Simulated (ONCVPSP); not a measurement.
# Pseudopotential generation for As: ONCV, PBE

Task: generate the file, and judge it by its errors in other configurations, its logarithmic derivatives, its ghosts and its cutoff.

The numbers are computed with ONCVPSP 4.0.1.1 (patched build) (PBE, scalar-relativistic, spin-unpolarised reference atom).

**1. The atom and the settings**

The settings as typed:

* element: arsenic (As, Z = 33)
* type: optimised norm-conserving Vanderbilt (ONCV)
* frozen core: [Ar] 3d10
* valence charge: 5
* reference configuration: 4s2 4p2.5 (charge +0.5)
* partial waves: 4s: rc 1.30 bohr, ncon 3, nbas 6, qcut 4.7 1/bohr, 2 projectors, debl 1.6 Ha; 4p: rc 2.10 bohr, ncon 4, nbas 8, qcut 3.9 1/bohr, 2 projectors, debl 0.8 Ha; d scattering state at 0.15 Ha: rc 1.60 bohr, ncon 4, nbas 8, qcut 5.4 1/bohr, 1 projector
* local potential: polynomial inside 1.25 bohr (lpopt 3, dvloc0 3 Ha)
* core correction: polynomial model core, fcfact 0.3

The nodes and maxima of the atom's own shells, from an earlier all-electron run, set the scale for the radii.

All-electron outer shells of the reference configuration (PBE, scalar-relativistic, ld1.x):

| shell | level (eV) | outermost node (bohr) | outermost maximum (bohr) |
| --- | --- | --- | --- |
| 3p | -138.31 | 0.22 | 0.52 |
| 3d | -45.27 | – | 0.47 |
| 4s | -18.74 | 0.73 | 1.61 |
| 4p | -9.09 | 0.78 | 1.95 |

**2. Generation**

File As.dat:

```
# ATOM AND REFERENCE CONFIGURATION
# atsym  z   nc   nv     iexc    psfile
  As 33.00    6    2        4      upf
#
#   n    l    f
    1    0    2.00
    2    0    2.00
    2    1    6.00
    3    0    2.00
    3    1    6.00
    3    2   10.00
    4    0    2.00
    4    1    2.50
#
# PSEUDOPOTENTIAL AND OPTIMIZATION
# lmax
    2
#
#   l,   rc,      ep,       ncon, nbas, qcut
    0    1.30    0.00    3    6    4.70
    1    2.10    0.00    4    8    3.90
    2    1.60    0.15    4    8    5.40
#
# LOCAL POTENTIAL
# lloc, lpopt,  rc(5),   dvloc0
    4    3    1.25    3.00
#
# VANDERBILT-KLEINMAN-BYLANDER PROJECTORs
# l, nproj, debl
    0    2    1.60
    1    2    0.80
    2    1    2.60
#
# MODEL CORE CHARGE
# icmod, fcfact, rcfact
    1    0.30    0.00
#
# LOG DERIVATIVE ANALYSIS
# epsh1, epsh2, depsh
   -2.00    5.00    0.02
#
# OUTPUT GRID
# rlmax, drl
    6.00    0.01
#
# TEST CONFIGURATIONS
# ncnf
    4
# nvcnf
#   n    l    f
    2
    4    0    2.00
    4    1    3.00
#
    2
    4    0    2.00
    4    1    2.00
#
    2
    4    0    2.00
    4    1    1.00
#
    2
    4    0    1.00
    4    1    4.00
#
```

The run is started by

```
$ oncvpsp.x < As.dat > As.out
```

The output, As.out (without the consistency checks and plot data):

```text
ONCVPSP  (Optimized Norm-Conservinng Vanderbilt PSeudopotential)
scalar-relativistic version 4.0.1.1, modified

#   n    l    f        energy (Ha)
    1    0    2.00    -4.3085634E+02
    2    0    2.00    -5.4807944E+01
    2    1    6.00    -4.8079016E+01
    3    0    2.00    -7.1636962E+00
    3    1    6.00    -5.0826464E+00
    3    2   10.00    -1.6635432E+00
    4    0    2.00    -6.8870543E-01
    4    1    2.50    -3.3413895E-01

Reference configufation results
  iterations    24
  all-electron total energy (Ha)   -2.26067586D+03

Begin loop to  construct optimized pseudo wave functions
and semi-local pseudopoentials for all angular momenta

   Wellstate for l =  0  n =  5
     eigenvalue =   0.9113
     asymptotic potential =   1.4113
     half-point radius =  2.8484

Calculating optimized projector #   1

 for l=   0

    Fraction of norm inside rc  0.176625
    Optimizing pswf for qcut=   4.70 a_B^-1,  ecut=  11.06 Ha
    Residual kinetic energy error=  6.12D-04 Ha

    Energy error per electron        Cutoff
         Ha          eV             Ha
         0.01000     0.27211        6.85
         0.00100     0.02721       10.01
         0.00010     0.00272       56.16

Calculating optimized projector #   2

 for l=   0

    Fraction of norm inside rc  0.103636
    Optimizing pswf for qcut=   4.70 a_B^-1,  ecut=  11.06 Ha
    Residual kinetic energy error=  4.43D-03 Ha

    Energy error per electron        Cutoff
         Ha          eV             Ha
         0.01000     0.27211        9.62
         0.00100     0.02721       13.87
         0.00010     0.00272       53.13
         0.00001     0.00027      116.80

   Wellstate for l =  1  n =  5
     eigenvalue =   0.4659
     asymptotic potential =   0.9659
     half-point radius =  4.3947

Calculating optimized projector #   1

 for l=   1

    Fraction of norm inside rc  0.428802
    Optimizing pswf for qcut=   3.91 a_B^-1,  ecut=   7.64 Ha
    Residual kinetic energy error=  3.15D-04 Ha

    Energy error per electron        Cutoff
         Ha          eV             Ha
         0.01000     0.27211        2.35
         0.00100     0.02721        4.43
         0.00010     0.00272       19.13
         0.00001     0.00027       43.91

Calculating optimized projector #   2

 for l=   1

    Fraction of norm inside rc  0.202233
    Optimizing pswf for qcut=   3.91 a_B^-1,  ecut=   7.64 Ha
    Residual kinetic energy error=  5.22D-04 Ha

    Energy error per electron        Cutoff
         Ha          eV             Ha
         0.01000     0.27211        2.78
         0.00100     0.02721        6.36
         0.00010     0.00272       13.85
         0.00001     0.00027       31.10

   Wellstate for l =  2  n =  4
     eigenvalue =   0.1500
     asymptotic potential =   0.6500
     half-point radius =  4.8811

Calculating optimized projector #   1

 for l=   2

    Fraction of norm inside rc  0.052390
    Optimizing pswf for qcut=   5.41 a_B^-1,  ecut=  14.63 Ha
    Residual kinetic energy error=  7.75D-03 Ha

    Energy error per electron        Cutoff
         Ha          eV             Ha
         0.01000     0.27211       13.35
         0.00100     0.02721       76.18
         0.00010     0.00272       93.75
         0.00001     0.00027      126.46

Construct Vanderbilt / Kleinmman-Bylander projectors

B matrix Hermiticity error, ll=   0
   1   2    1.0825E-04

  Orthonormal projector coefficients -1.0735E+01  2.8206E+00

B matrix Hermiticity error, ll=   1
   1   2    4.1046E-05

  Orthonormal projector coefficients  2.8946E+00  6.7682E-01

Model core correction analysis
  based on d2Exc/dn_idn_j

d2excae - all-electron derivatives

   -2.577585D-02   -1.616897D-02
   -1.750459D-02   -1.161791D-02

d2excps - pseudofunction derivatives with no core correction

   -3.471351D-02   -2.009042D-02
   -2.159025D-02   -1.318199D-02

rms 2nd derivative error    5.347862E-03

Polynomial model core charge

d2excps - pseudofunction derivatives with core correction

   -2.650575D-02   -1.631959D-02
   -1.765593D-02   -1.152884D-02

rms 2nd derivative error    3.828459E-04

Pseudoatom total energy   -6.105221

Diagnostic tests using Vanderbilt-Kleinman-Bylander pseudopotentials
  1 or more projectors used as specified by nproj input data

   l    rcore       rmatch      e in        delta e   norm test  slope test

   0   1.3002338   1.3397117  -0.6887054  -0.0000696   0.9999866   1.0003096
run_diag: lschvkbbe ERROR   2   1   0  60  9.11294578E-01  7.70165120E-01
   0   1.3002338   1.3397117   0.9112946  -0.1411295   0.1146038   0.1416665

   1   2.1108525   2.1749426  -0.3341389  -0.0000008   1.0000282   1.0000425
   1   2.1108525   2.1749426   0.4658611   0.0000006   1.0001161   1.0001161

   2   1.6030637   1.6517362   0.1500000   0.0000154   1.0000032   1.0000032

 Testing for bound ghosts
   n   l    E NL Schr. Eq   E Basis Diag.   E Cutoff

       0                       -6.754481     73.18  WARNING - GHOST(-)
   1   0       -0.688775       -0.660477     73.18

   2   1       -0.334140       -0.331072     67.63

 Testing for highly-localized positive-energy ghosts
       l    <radius>/rc     E Basis Diag.   E Cutoff

Test configuration 0

   n   l     f        eae           eps        diff
   1   0  2.0000 -430.85633813
   2   0  2.0000  -54.80794436
   2   1  6.0000  -48.07901569
   3   0  2.0000   -7.16369622
   3   1  6.0000   -5.08264641
   3   2 10.0000   -1.66354322
   4   0  2.0000   -0.68870543   -0.68877498   -6.96D-05
   4   1  2.5000   -0.33413895   -0.33413976   -8.14D-07

    Total energies and differences
      AE_ref= -2.26067586D+03  AE_tst= -2.26067586D+03  dif=  0.00D+00
      PS_ref= -6.10522114D+00  PS_tst= -6.10522114D+00  dif=  9.77D-15
      PSP excitation error= -9.77D-15

Test configuration 1

   n   l     f        eae           eps        diff
   1   0  2.0000 -430.68474654
   2   0  2.0000  -54.63741766
   2   1  6.0000  -47.90834793
   3   0  2.0000   -6.99360286
   3   1  6.0000   -4.91255763
   3   2 10.0000   -1.49369658
   4   0  2.0000   -0.53265325   -0.53255322    1.00D-04
   4   1  3.0000   -0.19091332   -0.19084828    6.50D-05

    Total energies and differences
      AE_ref= -2.26067586D+03  AE_tst= -2.26080651D+03  dif= -1.31D-01
      PS_ref= -6.10522114D+00  PS_tst= -6.23586943D+00  dif= -1.31D-01
      PSP excitation error= -2.62D-06

Test configuration 2

   n   l     f        eae           eps        diff
   1   0  2.0000 -431.04793338
   2   0  2.0000  -54.99773572
   2   1  6.0000  -48.26903610
   3   0  2.0000   -7.35274464
   3   1  6.0000   -5.27167127
   3   2 10.0000   -1.85213267
   4   0  2.0000   -0.85830378   -0.85877065   -4.67D-04
   4   1  2.0000   -0.49022998   -0.49046909   -2.39D-04

    Total energies and differences
      AE_ref= -2.26067586D+03  AE_tst= -2.26047028D+03  dif=  2.06D-01
      PS_ref= -6.10522114D+00  PS_tst= -5.89956344D+00  dif=  2.06D-01
      PSP excitation error= -8.04D-05

Test configuration 3

   n   l     f        eae           eps        diff
   1   0  2.0000 -431.48242963
   2   0  2.0000  -55.42607330
   2   1  6.0000  -48.69813149
   3   0  2.0000   -7.77848885
   3   1  6.0000   -5.69728781
   3   2 10.0000   -2.27619489
   4   0  2.0000   -1.22918273   -1.23151014   -2.33D-03
   4   1  1.0000   -0.83306953   -0.83471569   -1.65D-03

    Total energies and differences
      AE_ref= -2.26067586D+03  AE_tst= -2.25981179D+03  dif=  8.64D-01
      PS_ref= -6.10522114D+00  PS_tst= -5.24016656D+00  dif=  8.65D-01
      PSP excitation error= -9.89D-04

Test configuration 4

   n   l     f        eae           eps        diff
   1   0  2.0000 -430.74810593
   2   0  2.0000  -54.69860503
   2   1  6.0000  -47.96944350
   3   0  2.0000   -7.05614089
   3   1  6.0000   -4.97483366
   3   2 10.0000   -1.55439446
   4   0  1.0000   -0.56486363   -0.56497988   -1.16D-04
   4   1  4.0000   -0.21454709   -0.21461760   -7.05D-05

    Total energies and differences
      AE_ref= -2.26067586D+03  AE_tst= -2.26046043D+03  dif=  2.15D-01
      PS_ref= -6.10522114D+00  PS_tst= -5.88974814D+00  dif=  2.15D-01
      PSP excitation error= -4.44D-05
```

It took 2.1 s on 1 thread of AMD EPYC 9R45, shared host.

Partial waves on a coarse radial grid (AE all-electron, PS pseudo):

```tsv
r (bohr)	4s AE	4s PS	4p AE	4p PS
0.105	0.1966	0.0101	0.1785	0.0051
0.210	0.0978	0.0247	0.0143	0.0200
0.315	-0.2236	0.0487	-0.1995	0.0440
0.420	-0.3769	0.0864	-0.2925	0.0760
0.525	-0.3397	0.1405	-0.2697	0.1156
0.630	-0.1896	0.2104	-0.1769	0.1622
0.735	0.0047	0.2922	-0.0523	0.2148
0.840	0.1999	0.3802	0.0794	0.2717
0.945	0.3740	0.4691	0.2048	0.3306
1.050	0.5176	0.5555	0.3169	0.3893
1.155	0.6288	0.6373	0.4131	0.4459
1.260	0.7097	0.7099	0.4929	0.4995
1.365	0.7638	0.7638	0.5571	0.5494
1.470	0.7951	0.7951	0.6070	0.5946
1.575	0.8077	0.8077	0.6441	0.6332
1.680	0.8052	0.8052	0.6698	0.6630
1.785	0.7908	0.7908	0.6857	0.6827
1.890	0.7672	0.7672	0.6930	0.6922
1.995	0.7369	0.7368	0.6931	0.6930
2.100	0.7019	0.7018	0.6872	0.6872
2.205	0.6637	0.6637	0.6764	0.6763
2.310	0.6239	0.6238	0.6615	0.6615
2.415	0.5833	0.5833	0.6436	0.6435
2.520	0.5429	0.5429	0.6232	0.6231
2.625	0.5033	0.5032	0.6009	0.6009
2.730	0.4649	0.4649	0.5775	0.5775
```

Densities times 4π (e/bohr³); a dash where the program caps the true core:

```tsv
r (bohr)	pseudo valence	true core	model core
0.105	0.02423	–	9.063
0.315	0.09643	–	8.889
0.525	0.2645	–	8.089
0.735	0.5295	–	6.479
0.945	0.7988	–	4.375
1.155	0.9815	3.327	2.385
1.365	1.031	1.067	1.018
1.575	0.93	0.3651	0.3651
1.785	0.7582	0.132	0.132
1.995	0.5745	0.0497	0.0497
2.205	0.4164	0.01927	0.01927
2.415	0.2942	0.007632	0.007632
2.625	0.2045	0.003071	0.003071
```

**3. Transferability, from the output's test configurations**

The tests as a table, with energies relative to 4s2 4p2.5.

| valence configuration | charge | ΔE all-electron (eV) | error AE − PS (meV) |
| --- | --- | --- | --- |
| 4s2 4p3 | 0 | -3.555 | -0.1 |
| 4s2 4p2 | +1 | 5.594 | -2.2 |
| 4s2 4p1 | +2 | 23.512 | -27 |
| 4s1 4p4 | 0 | 5.862 | -1.2 |

**4. Scattering by logarithmic derivatives**

Taken from the files of the generation run. The phase is arctan(r·R′/R) of the radial function R, unwrapped, with energies in Ha. A pole is an energy at which the radial function vanishes at the test radius. The pseudo phase is shifted by a multiple of π to meet the all-electron one at the reference energy. Levels narrower than the energy grid can be missing from the poles. The last column is the largest difference on the grid between −0.5 and +0.5 Ha.

| channel | radius (bohr) | reference (Ha) | poles AE | poles PS | window around the reference with phases within 0.05 rad (Ha) | largest difference near zero (rad) |
| --- | --- | --- | --- | --- | --- | --- |
| s | 1.32 | -0.69 | none | none | the whole range | 0.000 |
| p | 2.14 | -0.33 | 0.95 | 0.95 | below 2.7 | 0.000 |
| d | 1.62 | 0.15 | -1.54, 4.73 | 3.21 | -0.6 to 0.6 | 0.026 |

Phases (rad) along the scan:

```tsv
E (Ha)	d AE	d PS	s AE	s PS
-1.98	0.605	-1.899	0.748	0.748
-1.62	-1.427	-1.928	0.583	0.583
-1.26	-1.793	-1.966	0.362	0.362
-0.90	-1.932	-2.018	0.081	0.080
-0.54	-2.050	-2.092	-0.232	-0.233
-0.18	-2.196	-2.209	-0.524	-0.524
0.18	-2.411	-2.411	-0.758	-0.758
0.54	-2.755	-2.797	-0.933	-0.933
0.90	-3.251	-3.435	-1.062	-1.062
1.26	-3.737	-3.998	-1.158	-1.158
1.62	-4.065	-4.306	-1.232	-1.232
1.98	-4.264	-4.473	-1.290	-1.290
2.34	-4.390	-4.574	-1.337	-1.337
2.70	-4.477	-4.643	-1.376	-1.376
3.06	-4.540	-4.695	-1.409	-1.409
3.42	-4.590	-4.736	-1.437	-1.437
3.78	-4.630	-4.770	-1.462	-1.462
4.14	-4.664	-4.801	-1.484	-1.484
4.50	-4.694	-4.831	-1.503	-1.503
4.86	-4.723	-4.859	-1.521	-1.521
```

**5. Convergence and ghost test**

Read off the output, the cutoffs (Ha) at which the residual kinetic energy of the hardest occupied pseudo-wave falls to 1 and 0.1 mHa per electron: 10 Ha and 56 Ha.

The program's own ghost test: GHOST(-) flagged for s at -183.8 eV; no localised positive-energy state flagged.

Cutoff (Ha) at which the first wave of each channel reaches a given error (Ha per electron):

```tsv
error	s	p	d
1.0e-02	6.9	2.4	13.3
3.2e-03	8.5	2.9	30.2
1.0e-03	10.0	4.4	76.2
3.2e-04	30.3	7.7	86.8
1.0e-04	56.2	19.1	93.7
3.2e-05	84.6	38.9	105.4
```

**6. Results**

```
                                                quantity                 value
  cutoffs for 1 and 0.1 mHa per electron, occupied waves       10 Ha and 56 Ha
                                            bound ghosts       s at -183.80 eV
                                          GHOST(+) flags    none at low energy
                            largest test error (AE − PS)  -27 meV, for 4s2 4p1
largest phase difference near zero energy, channels read             0.026 rad
 rms error of d²Exc/dn², without and with the model core     5.35 and 0.38 mHa
```

**Reading.** It has a bound ghost (s), a state that the atom doesn't have, and that rules the file out. Close by lies the frozen 3s level (-194.9 eV). By total energies transferability is fair: the largest error is 27 meV on 23.5 eV, for 4s2 4p1. By its cutoff, 10 Ha for the looser tolerance, it is soft on the atom. The tighter tolerance needs 56 Ha, and converged work needs a cutoff nearer that. At the looser tolerance the 4s wave is the slowest; 4p needs 4 Ha. That counts occupied waves only; other projectors can need more. Near zero energy the phases of the channels with partial waves agree within 0.026 rad. All of this concerns the isolated atom, not yet a solid.
